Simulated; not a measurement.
# InCu2: what a guessed cell relaxes into, part 2 of 2

Aim: relax a trial structure of InCu2 and see where it ends.

DFT PBE, scalar-relativistic, plane waves, PAW. The steps go on from the part before.

## (4) Relaxation on the finer mesh

The end of the coarse run is made exact in the group found at a tolerance of 0.06 Å and reduced to its primitive cell.

File input.yaml:

```yaml
crystal:
  lattice:
    - [3.4539060264, 0.0, 0.0]
    - [0.0, 3.4539060264, 0.0]
    - [0.0, 0.0, 4.3880018024]
  atoms:
    - { symbol: In, position: [0.0, 0.0, 0.0] }
    - { symbol: Cu, position: [0.0, 0.5, 0.5] }
    - { symbol: Cu, position: [0.5, 0.0, 0.5] }
basis:
  ecutwfc: 420
kpoints:
  mp_grid: { grid: [14, 14, 10] }
hamiltonian:
  xc: pbe
scf:
  occupations: { method: gaussian, width: 0.1 }
output:
  forces: true
  stress: true
  eigenvalues: true
  write_density: true
  write_potential: true
  elf: true
  volumetric_format: npy
relax:
  adjacent_minimum: "off"
  f_tol: 0.01
  max_steps: 80
  cell: { stress_tol: 0.05 }
```

The run is started by

```sh
dft run input.yaml --threads 1 --pin off --max-ram 2560MiB --backend cpu --events-out ev --progress --plain --runs-dir out
```

What it wrote, shortened:

```text
Warning: RAYON_NUM_THREADS=1 ignored (pool sized by the plan → 1); use --threads N
[...]
Pseudopotentials: kind: paw
Pseudopotential: In, paw, valence charge 13, recommended cutoff 420 eV (normal), In.paw
Pseudopotential: Cu, paw, valence charge 19, recommended cutoff 420 eV (normal), Cu.paw
Functional definition: PBE
[...]
Crystal: 3 atoms, lattice volume = 52.347 Å³
Basis set: ecut = 420 eV, 1019 PW (Γ), exchange–correlation on 48×48×60 points (8 copies of the dense FFT grid, shifted against one another)
Bands: 31, of which v1, the nominal top of the filled ones, is band 26 counted from 1 (25 counted from 0)
Symmetry: 16 space group operations
Space group: P4/mmm (ITA 123), of the structure as read, at distance tolerance 3.7e-5 Å
k-points: 216 of 1960
[...]
SCF iter   1: F=—  HF=-18847.742177 eV  |F-HF|=—  |Δ(HF+E_count)|=         —  Δρ=1.52e-3  dr2=8.90e-4  ethr=1.77e-3  ⟨swp⟩=5.5  Hψ=23738  notcnv=0
[...]
--- Forces (eV/Å), atoms counted from 1 ---
  atom   1  In     0.00000000     0.00000000     0.00000000
  atom   2  Cu     0.00000000     0.00000000     0.00000000
  atom   3  Cu     0.00000000     0.00000000     0.00000000
[...]
--- Stress (GPa, compression-positive) ---
        0.012174       0.000000       0.000000
        0.000000       0.012174       0.000000
        0.000000       0.000000       0.003314
  P = ⅓ Tr σ = 0.0092 GPa (0.092 kbar)
--- Band table (eV; the first three rows and the last of 216) ---
[...]
--- Relaxed structure (2 steps of the walk, 2 accepted, 1 SCFs on fresh bases) ---
  F+E_penalty+E_count = -18847.74204673 eV   max|allowed force component| = 3.392e-29 eV/Å   (the final SCF, on the basis selected at the relaxed cell)
  cell:  # Å, volume = 52.2851 Å³
    - [3.4536944229752806, 0.0, 0.0]
    - [0.0, 3.4536944229752806, 0.0]
    - [0.0, 0.0, 4.383391200661907]
  atoms:
    - { symbol: In, position: [-2.2689178413027122e-37, 1.8151342730421698e-38, 0.0] }
    - { symbol: Cu, position: [7.26053709216868e-38, 0.5, 0.5] }
    - { symbol: Cu, position: [0.5, -9.07567136521085e-39, 0.5] }
```

Wall time 72 s (1 thread of Intel Xeon at 2.70GHz, shared host); peak memory 0.58 GiB.

The steps of the relaxation:

| step | energy from step 1 (eV/cell) | largest force component (eV/Å) | pressure (GPa) | volume (Å³) |
| --- | --- | --- | --- | --- |
| 1 | 0.0000 | 0.0000 | -0.08 | 52.35 |
| 2 | -0.0001 | 0.0000 | 0.01 | 52.29 |
| 3 | 0.0000 | 0.0000 | 0.01 | 52.29 |

Step 1 is the start. Step 3 repeats the geometry before it on a plane-wave basis chosen anew for that cell, so its energy need not be comparable with the rows above.

|  | before | after | change |
| --- | --- | --- | --- |
| a (Å) | 3.454 | 3.454 | 0.0 % |
| b (Å) | 3.454 | 3.454 | 0.0 % |
| c (Å) | 4.388 | 4.383 | -0.1 % |
| volume (Å³/atom) | 17.45 | 17.43 | -0.1 % |
| shortest distance (Å) | 2.442 | 2.442 | 0.0 % |
| space group (0.01 Å) | P4/mmm | P4/mmm | same |

Forces and stress were held to the start's 16 operations: a distortion of lower symmetry was not tested.

Density in a lattice plane of the grid's cell (edges 3.45 and 4.38 Å, at 0.000 of the third edge), which holds In and Cu.

Ten even steps from '0' (0.11 e/Å³) to '9' (70.06 e/Å³):
```
110000000000000001
000000000000000000
000000000000000000
000000000000000000
000000000000000000
000000000000000000
000000000000000000
000000001110000000
000000014641000000
000000026962000000
000000014641000000
000000001110000000
000000000000000000
000000000000000000
000000000000000000
000000000000000000
000000000000000000
000000000000000000
110000000000000001
111000000000000011
```
Columns run along the first of these edges and rows up along the second, over one cell in 18 and 20 even steps from the bottom left corner. Atoms in the plane (fractional): In at (1.00, 0.00), Cu at (0.50, 0.50).

ELF in the same plane.

Ten even steps from '0' (0.00) to '9' (0.93):
```
000122222222222100
001222223332222210
112222233333222221
222222322222322222
222222222222222222
233322211111222333
333221122222112233
222211234543211222
222112247874221122
222112369996321122
222112247874221122
222211234543211222
333221122222112233
233322211111222333
222222222222222222
222222322222322222
112222233333222221
001222223332222210
000122222222222100
000122222222222100
```
Columns run along the first of these edges and rows up along the second, over one cell in 18 and 20 even steps from the bottom left corner. Atoms in the plane (fractional): In at (1.00, 0.00), Cu at (0.50, 0.50).

Both are smooth fields of the valence electrons: close to the nuclei they are not physical.

## (5) A further run, with the input changed

File input.yaml:

```yaml
crystal:
  lattice:
    - [3.453694423, 0.0, 0.0]
    - [0.0, 3.453694423, 0.0]
    - [0.0, 0.0, 4.3833912007]
  atoms:
    - { symbol: In, position: [0.0, 0.0, 0.0] }
    - { symbol: Cu, position: [0.0, 0.5, 0.5] }
    - { symbol: Cu, position: [0.5, 0.0, 0.5] }
basis:
  ecutwfc: 420
kpoints:
  mp_grid: { grid: [14, 14, 10] }
hamiltonian:
  xc: pbe
scf:
  occupations: { method: gaussian, width: 0.1 }
  max_iter: 80
output:
  forces: true
  eigenvalues: true
  stress: true
magnetization:
  spin_polarized: true
  initial_magnetization: 1
```

The run is started by

```sh
dft run input.yaml --threads 1 --pin off --max-ram 2560MiB --backend cpu --events-out ev --progress --plain --runs-dir out
```

What it wrote, shortened:

```text
Warning: RAYON_NUM_THREADS=1 ignored (pool sized by the plan → 1); use --threads N
[...]
[... 4 set-up lines as earlier in the session ...]
[...]
Crystal: 3 atoms, lattice volume = 52.285 Å³
Basis set: ecut = 420 eV, 1019 PW (Γ), exchange–correlation on 48×48×60 points (8 copies of the dense FFT grid, shifted against one another)
Bands: 32, of which v1, the nominal top of the filled ones, is band 26 counted from 1 (25 counted from 0)
[... 2 set-up lines as earlier in the session ...]
Magnetic group: BNS 123.339 (UNI 999), of the structure as read, at distance tolerance 3.7e-5 Å
k-points: 216 of 1960
[...]
Starting moments: Σ|m| = 1 μB on 3 of 3 sites
[...]
WARN: the starting moments were not kept: the SCF closed with an absolute magnetisation of 4.9e-6 μB, where they sum to 1 μB in size (3 sites). That is at most 0.1 of that sum. Measured as dr2_m measures the in/out step, that magnetisation stands 4.0e-12 eV from none, at or under the [...]
SCF converged after 15 iterations
Magnetization: 0.0000 μB (25.5000 up, 25.5000 down)
Absolute magnetization: 0.0000 μB (∫|ρ↑−ρ↓|, with the PAW one-centre terms)
Spin contamination: 0.0000 ħ² per cell (⟨S²⟩ above its minimum at these occupations)
Per-site moments (μB) at R_I (Å): [(-2.312833579251986e-7, 1.1509807737753834), (-1.877158600599313e-7, 1.0073789329929026), (-1.877158597325402e-7, 1.0073789329929026)]
Free energy (F): -18847.742047 eV
[...]
E sigma→0 (E₀):  -18847.739351 eV
Entropy (-TS):   -0.005392 eV (-1.797 meV/atom)
Fermi energy:    12.446056 eV
[...]
--- Forces (eV/Å), atoms counted from 1 ---
  atom   1  In    -0.00000000     0.00000000     0.00000000
  atom   2  Cu     0.00000000     0.00000000     0.00000000
  atom   3  Cu     0.00000000    -0.00000000     0.00000000
[...]
--- Stress (GPa, compression-positive) ---
        0.012218       0.000000       0.000000
        0.000000       0.012218       0.000000
        0.000000       0.000000       0.003368
  P = ⅓ Tr σ = 0.0093 GPa (0.093 kbar)
--- Band table (eV; the first three rows and the last of 432) ---
[...]
```

Run time: 67 s. Hardware: 1 thread of Intel Xeon at 2.70GHz, shared host; peak memory 0.73 GiB.

## (6) A look at that input

This run ends as converged, with warnings (seeded moment not kept). Its log warns: «the starting moments were not kept: the SCF closed with an absolute magnetisation of 4.9e-6 μB, where they sum to 1 μB in size (3 sites) ...»

In the input, magnetization.spin_polarized is true; magnetization.initial_magnetization is 1. What could go wrong: unrealistic starting moment. The run ends with a total moment of 0.00 μB. No harm here: the energy lies within 1 meV an atom of the sound run's.

The way back: delete magnetization.spin_polarized and magnetization.initial_magnetization (the default then holds).

```csv
run,ending,energy change,pressure (GPa),gap (eV),force (eV/Å),cycles,time
step 4,converged,0,0.0,0.00,0.00,-,72 s
altered,converged,0.0 meV/atom,0.0,0.00,0.00,15,67 s
```

With the changed spin polarisation the energy stays within 0.5 meV/atom: no moment survives, so both runs end on the same non-magnetic state.

## (7) Results

This closing draws on all 2 parts.

| quantity | value |
| --- | --- |
| symmetry at the end (tolerance 0.05 Å) | space group P4/mmm (No. 123) |
| conventional cell | a = 3.454 Å, b = 3.454 Å, c = 4.383 Å, α = 90.00°, β = 90.00°, γ = 90.00° |
| volume | 17.43 Å³/atom |
| energy over the elements | +0.15 eV/atom |
| gap on the mesh | none (metal) |

**Reading.** The symmetry goes from space group P4mm (No. 99) to space group P4/mmm (No. 123), at nearly the size of the first guess. The formation energy is positive, so the separate elements lie lower. No finished test with a distortion of lower symmetry is shown, so the end may be a saddle point.
